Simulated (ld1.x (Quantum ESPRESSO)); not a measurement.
# Pb, TM: a sweep of the scale of all radii

Aim: generate and test one potential in full, then change the scale of all radii and see what happens to hardness, ghosts and transferability.

The numbers are computed with ld1.x (Quantum ESPRESSO) 7.5 (LDA (PZ), scalar-relativistic, spin-unpolarised reference atom).

## Step 1: The design

Typed settings, in words:

```json
{
  "element": "lead (Pb, Z = 82)",
  "type": "norm-conserving Troullier–Martins (Kleinman–Bylander form)",
  "frozen core": "[Xe] 4f14",
  "valence charge": "14",
  "reference configuration": "5d10 6s2 6p2",
  "partial waves": "6s (bound): rc 1.52 bohr; 6p (bound): rc 2.12 bohr; 5d (bound): rc 1.64 bohr; 5f channel at 0.3 Ry: rc 2.12 bohr",
  "local potential": "the f channel",
  "core correction": "a·sin(br)/r model core, default radius (core density twice the valence density)"
}
```

The outer shells as boxes (Hund's rule for the drawing; the calculation is spin-unpolarised):

```
[Xe] core
4f [↑↓][↑↓][↑↓][↑↓][↑↓][↑↓][↑↓]
5d [↑↓][↑↓][↑↓][↑↓][↑↓]
6s [↑↓]
6p [↑ ][↑ ][  ]
```

An earlier all-electron run gives the scale for the radii.

All-electron outer shells of the reference configuration (LDA (PZ), scalar-relativistic, ld1.x):

```
shell  level (eV)  outermost node (bohr)  outermost maximum (bohr)
   4f     -133.26                      –                      0.35
   5p      -85.96                   0.49                      0.88
   5d      -21.29                   0.52                      1.07
   6s      -12.32                   1.01                      1.95
   6p       -3.71                   1.18                      2.63
```

## Step 2: Generation of the first potential

Input file Pb.in:

```
 &input
   title='Pb', zed=82., rel=1, dft='PZ', iswitch=3,
   config='[Xe] 4f14 5d10 5f-2 6s2 6p2',
   nld=4, rlderiv=2.30, eminld=-4.0, emaxld=5.0, deld=0.02
 /
 &inputp
   pseudotype=2, tm=.true., lloc=3,
   nlcc=.true.,
   file_pseudopw='Pb.UPF', file_wfcaegen='ae.wfc', file_wfcncgen='nc.wfc', file_beta='beta', file_chi='chi'
 /
4
6S  1  0   2.00   0.00  1.52  1.52  0.0
6P  2  1   2.00   0.00  2.12  2.12  0.0
5D  3  2  10.00   0.00  1.64  1.64  0.0
5F  4  3  -2.00   0.30  2.12  2.12  0.0
 &test
   configts(1)='5d10 6s2 6p2'
 /
```

On the command line:

```sh
$ ld1.x < Pb.in > Pb.out
```

Output in Pb.out (without the banner and most projector matrices):

```text
     Program LD1 v.7.5
     --------------------------- All-electron run ----------------------------

     Pb
     scalar relativistic calculation

     atomic number is 82.00
     dft =PZ   lsd =0 sic =0 latt =0  beta=0.20 tr2=1.0E-14
     Exchange-correlation= PZ
                           (   1   1   0   0   0   0   0)
     mesh =1281 r(mesh) =  98.81810 a.u. xmin = -7.00 dx = 0.01250
     1 Ry =  13.60569312 eV, c = 137.03599908

     n l     nl                  e(Ry)          e(Ha)          e(eV)
     1 0     1S 1( 2.00)     -6472.9756     -3236.4878    -88069.3200
     2 0     2S 1( 2.00)     -1157.8566      -578.9283    -15753.4421
     2 1     2P 1( 6.00)      -993.4006      -496.7003    -13515.9043
     3 0     3S 1( 2.00)      -277.9193      -138.9597     -3781.2852
     3 1     3P 1( 6.00)      -230.7801      -115.3901     -3139.9233
     4 0     4S 1( 2.00)       -62.8655       -31.4328      -855.3293
     4 1     4P 1( 6.00)       -47.4160       -23.7080      -645.1274
     3 2     3D 1(10.00)      -182.6636       -91.3318     -2485.2643
     5 0     5S 1( 2.00)       -10.6149        -5.3074      -144.4228
     5 1     5P 1( 6.00)        -6.3177        -3.1589       -85.9569
     4 2     4D 1(10.00)       -29.5427       -14.7713      -401.9482
     4 3     4F 1(14.00)        -9.7944        -4.8972      -133.2591
     5 2     5D 1(10.00)        -1.5646        -0.7823       -21.2870
     6 0     6S 1( 2.00)        -0.9058        -0.4529       -12.3238
     6 1     6P 1( 2.00)        -0.2727        -0.1363        -3.7103

     final scf error:  6.7E-15 reached in  29 iterations

     Etot =  -41741.400205 Ry,  -20870.700103 Ha, -567920.681719 eV

     Ekin =   47183.676117 Ry,   23591.838058 Ha,  641966.617658 eV
     Encl = -104252.812133 Ry,  -52126.406066 Ha,-1418431.769088 eV
     Eh   =   16078.193904 Ry,    8039.096952 Ha,  218754.972225 eV
     Exc  =    -750.458093 Ry,    -375.229046 Ha,  -10210.502514 eV

     normalization and overlap integrals

     s(1S/1S) =  1.000000  <r> =   0.0161  <r2> =    0.0004  r(max) =   0.0099
     s(2S/2S) =  1.000000  <r> =   0.0676  <r2> =    0.0054  r(max) =   0.0575
     s(2P/2P) =  1.000000  <r> =   0.0615  <r2> =    0.0046  r(max) =   0.0476
     s(3S/3S) =  1.000000  <r> =   0.1746  <r2> =    0.0349  r(max) =   0.1622
     s(3P/3P) =  1.000000  <r> =   0.1766  <r2> =    0.0362  r(max) =   0.1622
     s(4S/4S) =  1.000000  <r> =   0.3845  <r2> =    0.1668  r(max) =   0.3609
     s(4P/4P) =  1.000000  <r> =   0.4103  <r2> =    0.1912  r(max) =   0.3842
     s(3D/3D) =  1.000000  <r> =   0.1600  <r2> =    0.0299  r(max) =   0.1311
     s(5S/5S) =  1.000000  <r> =   0.8524  <r2> =    0.8144  r(max) =   0.7833
     s(5P/5P) =  1.000000  <r> =   0.9763  <r2> =    1.0758  r(max) =   0.8766
     s(4D/4D) =  1.000000  <r> =   0.4312  <r2> =    0.2146  r(max) =   0.3890
     s(4F/4F) =  1.000000  <r> =   0.4539  <r2> =    0.2468  r(max) =   0.3476
     s(5D/5D) =  1.000000  <r> =   1.3067  <r2> =    1.9925  r(max) =   1.0707
     s(6S/6S) =  1.000000  <r> =   2.3044  <r2> =    6.0362  r(max) =   1.9509
     s(6P/6P) =  1.000000  <r> =   3.3422  <r2> =   13.0358  r(max) =   2.6334

     ------------------------ End of All-electron run ------------------------

     --------------------- Generating NC pseudopotential ---------------------

      Generating local pot.: lloc=3, matching radius rcloc =   2.1200

      Computing core charge for nlcc:

       r > 0.89 : true rho core
       r < 0.89 : rho core = a sin(br)/r    a=  29.06  b=   2.77

      Integrated core pseudo-charge :  14.66

      Wfc   6S  rcut= 1.519  Using Troullier-Martins method

      Wfc   6P  rcut= 2.103  Using Troullier-Martins method

      Wfc   5D  rcut= 1.638  Using Troullier-Martins method

     ------------------- End of pseudopotential generation -------------------

     [... the all-electron block is printed once more ...]


     Computing logarithmic derivative in   2.30954
     Computing logarithmic derivative in   2.30954
     Computing the partial wave expansion
     R is outside the sphere for l=    0 j= 0.00
     R is outside the sphere for l=    1 j= 0.00
     R is outside the sphere for l=    2 j= 0.00
       no projector for channel:   3

     ---------------------- Testing the pseudopotential ----------------------

     Pb
     scalar relativistic calculation

     atomic number is 82.00   valence charge is 14.00
     dft =PZ   lsd =0 sic =0 latt =0  beta=0.20 tr2=1.0E-14
     mesh =1281 r(mesh) =  98.81810 xmin = -7.00 dx = 0.01250

     n l     nl             e AE (Ry)        e PS (Ry)    De AE-PS (Ry)
     3 2     5D   1(10.00)       -1.56456       -1.56457        0.00001
     1 0     6S   1( 2.00)       -0.90579       -0.90578       -0.00001
     2 1     6P   1( 2.00)       -0.27270       -0.27270       -0.00000

     eps = 4.7E-15  iter =  7

     Etot =  -41741.400205 Ry,  -20870.700103 Ha, -567920.681719 eV
     Etotps =  -151.799549 Ry,     -75.899774 Ha,   -2065.338075 eV

     Ekin =      71.916290 Ry,      35.958145 Ha,     978.470974 eV
     Encl =    -276.569705 Ry,    -138.284852 Ha,   -3762.922532 eV
     Ehrt =     106.362630 Ry,      53.181315 Ha,    1447.137307 eV
     Ecxc =     -50.772723 Ry,     -25.386362 Ha,    -690.798093 eV
     (Ecc =     -29.974578 Ry,     -14.987289 Ha,    -407.824915 eV)
     Epseu=      -2.736041 Ry,      -1.368020 Ha,     -37.225731 eV

     ---------------------- End of pseudopotential test ----------------------
```

Run time: 3.4 s. Hardware: 1 thread, shared host. (Generation and the later configuration tests together.)

All-electron and pseudo partial waves u(r) = r·R(r), from the program's wave files:

```
r (bohr)    6s AE   6s PS
   0.106  -0.1418  0.0809
   0.212   0.0696  0.1506
   0.318   0.2425  0.2000
   0.424   0.0341  0.2252
   0.530  -0.2274  0.2292
   0.636  -0.3654  0.2210
   0.742  -0.3610  0.2112
   0.848  -0.2554  0.2093
   0.954  -0.0970  0.2227
   1.060   0.0772  0.2580
   1.166   0.2435  0.3204
   1.272   0.3895  0.4095
   1.378   0.5098  0.5116
   1.484   0.6036  0.6036
   1.590   0.6726  0.6726
   1.696   0.7196  0.7196
   1.802   0.7478  0.7478
   1.908   0.7604  0.7604
   2.014   0.7603  0.7603
   2.120   0.7503  0.7503
   2.226   0.7325  0.7325
   2.332   0.7089  0.7089
   2.438   0.6811  0.6811
   2.544   0.6505  0.6505
   2.650   0.6179  0.6179
   2.756   0.5844  0.5844
```

## Step 3: Configuration tests

Input file Pb.test.in:

```
 &input
   title='Pb', zed=82., rel=1, dft='PZ', iswitch=2,
   config='[Xe] 4f14 5d10 5f-2 6s2 6p2'
 /
 &test
   file_pseudo='Pb.UPF', nconf=10,
   configts(1)='5d10 6s2 6p2',
   configts(2)='5d10 6s2 6p1',
   configts(3)='5d10 6s2 6p0',
   configts(4)='5d10 6s1 6p0',
   configts(5)='5d10 6s1 6p2',
   configts(6)='5d9 6s2 6p2',
   configts(7)='5d10 6s1 6p3',
   configts(8)='5d10 6s2 6p2.3',
   configts(9)='5d10 6s2 6p2', lsdts(9)=1,
   configts(10)='5d10 6s2 6p1', lsdts(10)=1
 /
```

On the command line:

```sh
$ ld1.x < Pb.test.in > Pb.test.out
```

Pb.test.out, the pseudopotential blocks, each with the warnings that came before it:

```text
     ---------------------- Testing the pseudopotential ----------------------

     Pb
     scalar relativistic calculation

     atomic number is 82.00   valence charge is 14.00
     dft =PZ   lsd =0 sic =0 latt =0  beta=0.20 tr2=1.0E-14
     mesh =1281 r(mesh) =  98.81810 xmin = -7.00 dx = 0.01250

     n l     nl             e AE (Ry)        e PS (Ry)    De AE-PS (Ry)
     3 2     5D   1(10.00)       -1.56456       -1.56457        0.00001
     1 0     6S   1( 2.00)       -0.90579       -0.90578       -0.00001
     2 1     6P   1( 2.00)       -0.27270       -0.27270       -0.00000

     eps = 1.8E-15  iter =  8

     Etot =  -41741.400205 Ry,  -20870.700103 Ha, -567920.681719 eV
     Etotps =  -151.799550 Ry,     -75.899775 Ha,   -2065.338097 eV

     Ekin =      71.916288 Ry,      35.958144 Ha,     978.470940 eV
     Encl =    -276.569704 Ry,    -138.284852 Ha,   -3762.922514 eV
     Ehrt =     106.362630 Ry,      53.181315 Ha,    1447.137300 eV
     Ecxc =     -50.772723 Ry,     -25.386362 Ha,    -690.798091 eV
     (Ecc =     -29.974578 Ry,     -14.987289 Ha,    -407.824915 eV)
     Epseu=      -2.736041 Ry,      -1.368020 Ha,     -37.225733 eV

     ---------------------- End of pseudopotential test ----------------------

     ---------------------- Testing the pseudopotential ----------------------

     Pb
     [...]
     n l     nl             e AE (Ry)        e PS (Ry)    De AE-PS (Ry)
     3 2     5D   1(10.00)       -2.13330       -2.09898       -0.03432  !
     1 0     6S   1( 2.00)       -1.43999       -1.42589       -0.01410  !
     2 1     6P   1( 1.00)       -0.74626       -0.73993       -0.00633  !

     eps = 5.6E-15  iter = 19

     Etot =  -41740.898017 Ry,  -20870.449008 Ha, -567913.849094 eV
     Etotps =  -151.299793 Ry,     -75.649896 Ha,   -2058.538552 eV
     dEtot_ae =       0.502189 Ry
     dEtot_ps =       0.499757 Ry,   Delta E=       0.002431 Ry

     [...]
     ---------------------- End of pseudopotential test ----------------------

     Warning: n=2, l=1 expected 0 nodes, found 1
     ---------------------- Testing the pseudopotential ----------------------

     Pb
     [...]
     n l     nl             e AE (Ry)        e PS (Ry)    De AE-PS (Ry)
     3 2     5D   1(10.00)       -2.79799       -2.79403       -0.00396
     1 0     6S   1( 2.00)       -2.04893       -2.04943        0.00050
     2 1     6P   1( 0.00)       -1.28584       -1.28584        0.00000

     eps = 3.7E-15  iter =  9

     Etot =  -41739.886521 Ry,  -20869.943261 Ha, -567900.086994 eV
     Etotps =  -150.284425 Ry,     -75.142212 Ha,   -2044.723762 eV
     dEtot_ae =       1.513684 Ry
     dEtot_ps =       1.515126 Ry,   Delta E=      -0.001441 Ry

     [...]
     ---------------------- End of pseudopotential test ----------------------

     ---------------------- Testing the pseudopotential ----------------------

     Pb
     [...]
     n l     nl             e AE (Ry)        e PS (Ry)    De AE-PS (Ry)
     3 2     5D   1(10.00)       -3.65181       -3.64891       -0.00290
     1 0     6S   1( 1.00)       -2.79170       -2.79280        0.00110
     2 1     6P   1( 0.00)       -1.94238       -1.94238        0.00000

     eps = 4.7E-15  iter =  9

     Etot =  -41737.470051 Ry,  -20868.735026 Ha, -567867.209247 eV
     Etotps =  -147.866205 Ry,     -73.933102 Ha,   -2011.822207 eV
     dEtot_ae =       3.930154 Ry
     dEtot_ps =       3.933345 Ry,   Delta E=      -0.003191 Ry

     [...]
     ---------------------- End of pseudopotential test ----------------------

     BEWARE! Errors in PS-KS equations
     Warning: n=1, l=0 expected 0 nodes, found 1
     Warning: n=3, l=2 expected 0 nodes, found 1
     ---------------------- Testing the pseudopotential ----------------------

     Pb
     [...]
     n l     nl             e AE (Ry)        e PS (Ry)    De AE-PS (Ry)
     3 2     5D   1(10.00)       -2.25919       -3.64891        1.38972  !
     1 0     6S   1( 1.00)       -1.52510       -2.79280        1.26770  !
     2 1     6P   1( 2.00)       -0.80767       -0.80767        0.00000

     eps = 1.1E-15  iter = 28

     Etot =  -41740.192550 Ry,  -20870.096275 Ha, -567904.250727 eV
     Etotps =  -149.481543 Ry,     -74.740772 Ha,   -2033.800002 eV
     dEtot_ae =       1.207656 Ry
     dEtot_ps =       2.318007 Ry,   Delta E=      -1.110352 Ry

     [...]
     ---------------------- End of pseudopotential test ----------------------

     BEWARE! Errors in PS-KS equations
     ---------------------- Testing the pseudopotential ----------------------

     Pb
     [...]
     n l     nl             e AE (Ry)        e PS (Ry)    De AE-PS (Ry)
     3 2     5D   1( 9.00)       -2.47361       -3.91107        1.43746  !
     1 0     6S   1( 2.00)       -1.60861       -2.90991        1.30130  !
     2 1     6P   1( 2.00)       -0.85072       -0.85072        0.00000

     eps = 4.8E-15  iter = 22

     Etot =  -41739.393727 Ry,  -20869.696863 Ha, -567893.382183 eV
     Etotps =  -148.640374 Ry,     -74.320187 Ha,   -2022.355312 eV
     dEtot_ae =       2.006479 Ry
     dEtot_ps =       3.159176 Ry,   Delta E=      -1.152698 Ry

     [...]
     ---------------------- End of pseudopotential test ----------------------

     BEWARE! Errors in PS-KS equations
     ---------------------- Testing the pseudopotential ----------------------

     Pb
     [...]
     n l     nl             e AE (Ry)        e PS (Ry)    De AE-PS (Ry)
     3 2     5D   1(10.00)       -1.68845       -1.62458       -0.06387  !
     1 0     6S   1( 1.00)       -0.98777       -1.05608        0.06831  !
     2 1     6P   1( 3.00)       -0.32444       -0.33840        0.01396  !

     eps = 8.2E-15  iter = 43

     Etot =  -41740.751868 Ry,  -20870.375934 Ha, -567911.860637 eV
     Etotps =   -48.291705 Ry,     -24.145852 Ha,    -657.042113 eV
     dEtot_ae =       0.648338 Ry
     dEtot_ps =     103.507846 Ry,   Delta E=    -102.859508 Ry

     [...]
     ---------------------- End of pseudopotential test ----------------------

     ---------------------- Testing the pseudopotential ----------------------

     Pb
     [...]
     n l     nl             e AE (Ry)        e PS (Ry)    De AE-PS (Ry)
     3 2     5D   1(10.00)       -1.42027       -1.42437        0.00410
     1 0     6S   1( 2.00)       -0.76745       -0.76894        0.00149
     2 1     6P   1( 2.30)       -0.15011       -0.15073        0.00062

     eps = 6.4E-16  iter =  9

     Etot =  -41741.463313 Ry,  -20870.731656 Ha, -567921.540341 eV
     Etotps =  -151.862793 Ry,     -75.931396 Ha,   -2066.198556 eV
     dEtot_ae =      -0.063108 Ry
     dEtot_ps =      -0.063243 Ry,   Delta E=       0.000135 Ry

     [...]
     ---------------------- End of pseudopotential test ----------------------

     ---------------------- Testing the pseudopotential ----------------------

     Pb
     [...]
     n l     nl             e AE (Ry)        e PS (Ry)    De AE-PS (Ry)
     3 2     5D   1( 5.00)       -1.56317       -1.56842        0.00525  !
     1 0     6S   1( 1.00)       -0.92567       -0.92795        0.00228
     2 1     6P   1( 2.00)       -0.29718       -0.29836        0.00117
     3 2     5D   2( 5.00)       -1.54940       -1.55401        0.00461
     1 0     6S   2( 1.00)       -0.86730       -0.86878        0.00149
     2 1     6P   2( 0.00)       -0.22769       -0.22872        0.00103

     eps = 5.0E-15  iter = 11

     Etot =  -41741.433433 Ry,  -20870.716717 Ha, -567921.133808 eV
     Etotps =  -151.833083 Ry,     -75.916542 Ha,   -2065.794333 eV
     dEtot_ae =      -0.033228 Ry
     dEtot_ps =      -0.033533 Ry,   Delta E=       0.000305 Ry

     [...]
     ---------------------- End of pseudopotential test ----------------------

     ---------------------- Testing the pseudopotential ----------------------

     Pb
     [...]
     n l     nl             e AE (Ry)        e PS (Ry)    De AE-PS (Ry)
     3 2     5D   1( 5.00)       -2.13603       -2.11173       -0.02430  !
     1 0     6S   1( 1.00)       -1.45567       -1.44483       -0.01083  !
     2 1     6P   1( 1.00)       -0.76493       -0.75950       -0.00544  !
     3 2     5D   2( 5.00)       -2.12724       -2.10023       -0.02701  !
     1 0     6S   2( 1.00)       -1.41968       -1.41002       -0.00966  !
     2 1     6P   2( 0.00)       -0.72144       -0.72301        0.00157

     eps = 1.5E-16  iter = 15

     Etot =  -41740.908686 Ry,  -20870.454343 Ha, -567913.994251 eV
     Etotps =  -151.309364 Ry,     -75.654682 Ha,   -2058.668778 eV
     dEtot_ae =       0.491520 Ry
     dEtot_ps =       0.490186 Ry,   Delta E=       0.001334 Ry

     [...]
     ---------------------- End of pseudopotential test ----------------------
```

3 tests gave no usable energy difference (5d10 6s1 6p2; 5d9 6s2 6p2; 5d10 6s1 6p3).

Excitation and ionisation energies from 5d10 6s2 6p2, with the error of the potential. Spin-polarised rows fill open shells by Hund's rule and count from the unpolarised reference. A star marks tests that logged a warning.

| valence configuration | charge | ΔE all-electron (eV) | error AE − PS (meV) |
| --- | --- | --- | --- |
| 5d10 6s2 6p1 | +1 | 6.833 | +33 |
| 5d10 6s2 6p0 * | +2 | 20.595 | -20 |
| 5d10 6s1 6p0 | +3 | 53.472 | -43 |
| 5d10 6s2 6p2.3 | -0.3 | -0.859 | +1.8 |
| 5d10 6s2 6p2 (spin-polarised) | 0 | -0.452 | +4.1 |
| 5d10 6s2 6p1 (spin-polarised) | +1 | 6.687 | +18 |

## Step 4: Does it scatter like the atom?

Taken from the files of the generation run. The phase is arctan(r·u′/u) with u = r·R, unwrapped, with energies in Ry. A pole is an energy at which the radial function vanishes at the test radius. The pseudo phase is shifted by a multiple of π to meet the all-electron one at the reference energy. Levels narrower than the energy grid can be missing from the poles. The last column is the largest difference on the grid between −1 and +1 Ry.

| channel | radius (bohr) | reference (Ry) | poles AE | poles PS | window around the reference with phases within 0.05 rad (Ry) | largest difference near zero (rad) |
| --- | --- | --- | --- | --- | --- | --- |
| s | 2.31 | -0.91 | 1.52 | -3.54, 1.64 | -3.2 to 4.9 | 0.008 |
| p | 2.31 | -0.27 | 3.73 | 4.08 | below -0.2 | 0.089 |
| d | 2.31 | -1.56 | -1.23 | -1.23 | the whole range | 0.001 |
| f | 2.31 | 0.30 | 3.73 | 3.83 | the whole range | 0.000 |

Phases (rad) along the scan:

```
E (Ry)    p AE    p PS    f AE    f PS
 -4.00   1.332   1.319   1.377   1.377
 -3.52   1.311   1.298   1.367   1.367
 -3.04   1.284   1.270   1.355   1.355
 -2.56   1.250   1.235   1.341   1.341
 -2.08   1.202   1.186   1.325   1.325
 -1.60   1.131   1.114   1.303   1.303
 -1.12   1.016   0.998   1.276   1.276
 -0.64   0.803   0.789   1.239   1.239
 -0.16   0.348   0.433   1.185   1.185
  0.32  -0.416  -0.329   1.098   1.098
  0.80  -0.964  -0.886   0.936   0.937
  1.28  -1.221  -1.167   0.554   0.558
  1.76  -1.355  -1.314  -0.345  -0.330
  2.24  -1.437  -1.404  -1.063  -1.048
  2.72  -1.492  -1.464  -1.344  -1.332
  3.20  -1.534  -1.509  -1.479  -1.467
  3.68  -1.567  -1.545  -1.563  -1.550
  4.16  -1.596  -1.576  -1.627  -1.611
  4.64  -1.623  -1.603  -1.685  -1.664
```

[end of part 1 of 2]
